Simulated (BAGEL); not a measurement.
# GaHBrF (SMILES [F][GaH][Br]): HF/6-31G(d) (density fitting with qzvpp-jkfit, spherical functions)

What is the vertical ionisation energy of GaHBrF at HF/6-31G* (density fitting with qzvpp-jkfit, spherical functions)? 

Program for the calculation: BAGEL 1.2.2.

5 further runs of the same task are left out: 3 that didn't finish, 2 set aside as unsound or not needed.

## Step 1: The system as given

GaHBrF: 4 atoms, total charge 0, spin state singlet. As SMILES, `[F][GaH][Br]`. The shape is that of a PBE0-D4/def2-TZVP optimisation.

Bond lengths: F1–Ga2 1.745 Å, Ga2–Br3 2.265 Å, Ga2–H4 1.543 Å. Angles: F1–Ga2–Br3 113.7°, F1–Ga2–H4 120.1°, Br3–Ga2–H4 126.2°.

## Step 2: A single-point energy at HF/6-31G(d) (density fitting with qzvpp-jkfit, spherical functions)

File calc.json:

```json
{ "bagel" : [

{
  "title" : "molecule",
  "basis" : "6-31gs.json",
  "df_basis" : "qzvpp-jkfit",
  "angstrom" : true,
  "geometry" : [
    { "atom" : "F", "xyz" : [      -1.669900,      -0.445200,       0.074400 ] },
    { "atom" : "Ga", "xyz" : [      -0.035400,       0.145800,      -0.083200 ] },
    { "atom" : "Br", "xyz" : [       1.531000,      -1.293300,       0.695900 ] },
    { "atom" : "H", "xyz" : [       0.229800,       1.532300,      -0.707300 ] }
  ]
},

{
  "title" : "hf"
},

{
  "title" : "print",
  "file" : "orbitals.molden",
  "orbitals" : true
}

]}
```

The basis set 6-31G* is read from a file made from the Basis Set Exchange's data (not shown).

The run is started by

```sh
$ BAGEL_NUM_THREADS=1 BAGEL calc.json > calc.out
```

Output:

```text
* using 1 threads per process

  ===============================================================
  ===============================================================

  *** Geometry ***

  { "atom" : "F", "xyz" : [     -3.155654,     -0.841306,      0.140596 ] },
  { "atom" : "Ga", "xyz" : [     -0.066896,      0.275522,     -0.157225 ] },
  { "atom" : "Br", "xyz" : [      2.893171,     -2.443983,      1.315060 ] },
  { "atom" : "H", "xyz" : [      0.434259,      2.895627,     -1.336603 ] },

  Number of auxiliary basis functions:      627

  Since a DF basis is specified, we compute 2- and 3-index integrals:
    o Being stored without compression. Storage requirement is 0.032 GB

  Number of basis functions:       80
  Number of electrons      :       76

    * METHOD: MOLECULE                             0.43

  *** RHF ***

  === Nuclear Repulsion ===
   405.2563266145

      * DIIS with orbital gradients will be used.

  === RHF iteration (6-31gs.json) ===
      0      -4595.00422710          0.01790249           0.14
      1      -4595.10529896          0.01318888           0.12
      2      -4595.18227788          0.00092102           0.15
      3      -4595.18313531          0.00035099           0.17
      4      -4595.18321759          0.00008107           0.17
      5      -4595.18322311          0.00002050           0.17
      6      -4595.18322367          0.00000885           0.18
      7      -4595.18322377          0.00000380           0.16
      8      -4595.18322379          0.00000105           0.12
      9      -4595.18322379          0.00000031           0.17
     10      -4595.18322379          0.00000014           0.17
     11      -4595.18322379          0.00000005           0.17
     12      -4595.18322379          0.00000002           0.18
     13      -4595.18322379          0.00000001           0.17
    * SCF iteration converged.

    * Permanent dipole moment:
           (   -0.385451,    -0.751248,     0.320978) a.u.

    * METHOD: HF                                   2.65

    * METHOD: PRINT                                0.01

  ===============================================================
```

Run time: 3.3 s. Hardware: 1 thread of Arm Neoverse V2, shared host; peak memory 0.16 GiB.

## Step 3: The doublet cation

File hf.json:

```json
{ "bagel": [

{
  "title": "molecule",
  "basis": "6-31gs.json",
  "df_basis": "qzvpp-jkfit",
  "angstrom": true,
  "geometry": [
    { "atom": "F", "xyz": [   -1.669900,   -0.445200,    0.074400 ] },
    { "atom": "Ga", "xyz": [   -0.035400,    0.145800,   -0.083200 ] },
    { "atom": "Br", "xyz": [    1.531000,   -1.293300,    0.695900 ] },
    { "atom": "H", "xyz": [    0.229800,    1.532300,   -0.707300 ] }
  ]
},
{ "title": "uhf", "charge": 1, "nopen": 1 },
{ "title": "print", "file": "orbitals.molden", "orbitals": true }

]}
```

The basis set 6-31G* is read from a file made from the Basis Set Exchange's data (not shown).

The run is started by

```sh
$ BAGEL_NUM_THREADS=1 BAGEL hf.json > hf.out
```

Output:

```text
* using 1 threads per process

  ===============================================================
  ===============================================================

  *** Geometry ***

  { "atom" : "F", "xyz" : [     -3.155654,     -0.841306,      0.140596 ] },
  { "atom" : "Ga", "xyz" : [     -0.066896,      0.275522,     -0.157225 ] },
  { "atom" : "Br", "xyz" : [      2.893171,     -2.443983,      1.315060 ] },
  { "atom" : "H", "xyz" : [      0.434259,      2.895627,     -1.336603 ] },

  Number of auxiliary basis functions:      627

  Since a DF basis is specified, we compute 2- and 3-index integrals:
    o Being stored without compression. Storage requirement is 0.032 GB

  Number of basis functions:       80
  Number of electrons      :       76

    * METHOD: MOLECULE                             0.38

  *** Open-shell HF ***

  === Nuclear Repulsion ===
   405.2563266145

      * DIIS with orbital gradients will be used.

  === UHF iteration (6-31gs.json) ===
      0      -4594.51462193          0.03809441           0.24
      1      -4594.63245174          0.03218175           0.24
      2      -4594.69703491          0.02401360           0.24
      3      -4594.76402669          0.00214990           0.24
      4      -4594.77000890          0.00179740           0.24
      5      -4594.77489358          0.00164503           0.24
      6      -4594.78214437          0.00142492           0.24
      7      -4594.78895786          0.00123086           0.24
      8      -4594.79519890          0.00097605           0.24
      9      -4594.79739309          0.00104550           0.24
     10      -4594.80037823          0.00040463           0.24
     11      -4594.80079455          0.00029953           0.24
     12      -4594.80093873          0.00012744           0.24
     13      -4594.80095767          0.00005926           0.24
     14      -4594.80096919          0.00002338           0.24
     15      -4594.80097489          0.00001192           0.24
     16      -4594.80097625          0.00000630           0.24
     17      -4594.80097720          0.00000411           0.24
     18      -4594.80097754          0.00000330           0.24
     19      -4594.80097783          0.00000201           0.24
     20      -4594.80097788          0.00000103           0.24
     21      -4594.80097787          0.00000070           0.24
     22      -4594.80097788          0.00000040           0.24
     23      -4594.80097788          0.00000023           0.24
     24      -4594.80097788          0.00000013           0.24
     25      -4594.80097788          0.00000006           0.24
     26      -4594.80097788          0.00000002           0.24
     27      -4594.80097788          0.00000001           0.24
     28      -4594.80097788          0.00000001           0.24
    * SCF iteration converged.

    * S^2 (UHF) is 0.7570

    * Permanent dipole moment:
           (   -1.630368,    -0.066712,    -0.085245) a.u.

    * METHOD: UHF                                  7.17

    * METHOD: PRINT                                0.01

  ===============================================================
```

It took 7.8 s on 1 thread of Arm Neoverse V2, shared host; peak memory 0.16 GiB.

## Step 4: Summary of results

At HF/6-31G* (density fitting with qzvpp-jkfit, spherical functions):

| quantity | value |
| --- | --- |
| singlet GaHBrF: total energy | -4595.18322 Eh |
| singlet GaHBrF: dipole moment | 2.30 D |
| singlet GaHBrF: HOMO energy | -11.72 eV |
| singlet GaHBrF: LUMO energy | 1.12 eV |
| singlet GaHBrF: HOMO–LUMO gap | 12.84 eV |
| doublet cation: total energy | -4594.80098 Eh |
| doublet cation: ⟨S²⟩ | 0.757 |
| vertical ionisation energy (to the doublet cation) | 10.401 eV |

Removing an electron at fixed nuclei costs 10.40 eV (1004 kJ/mol). The negative HOMO energy of the first species, 11.72 eV, lies 1.32 eV above that difference.
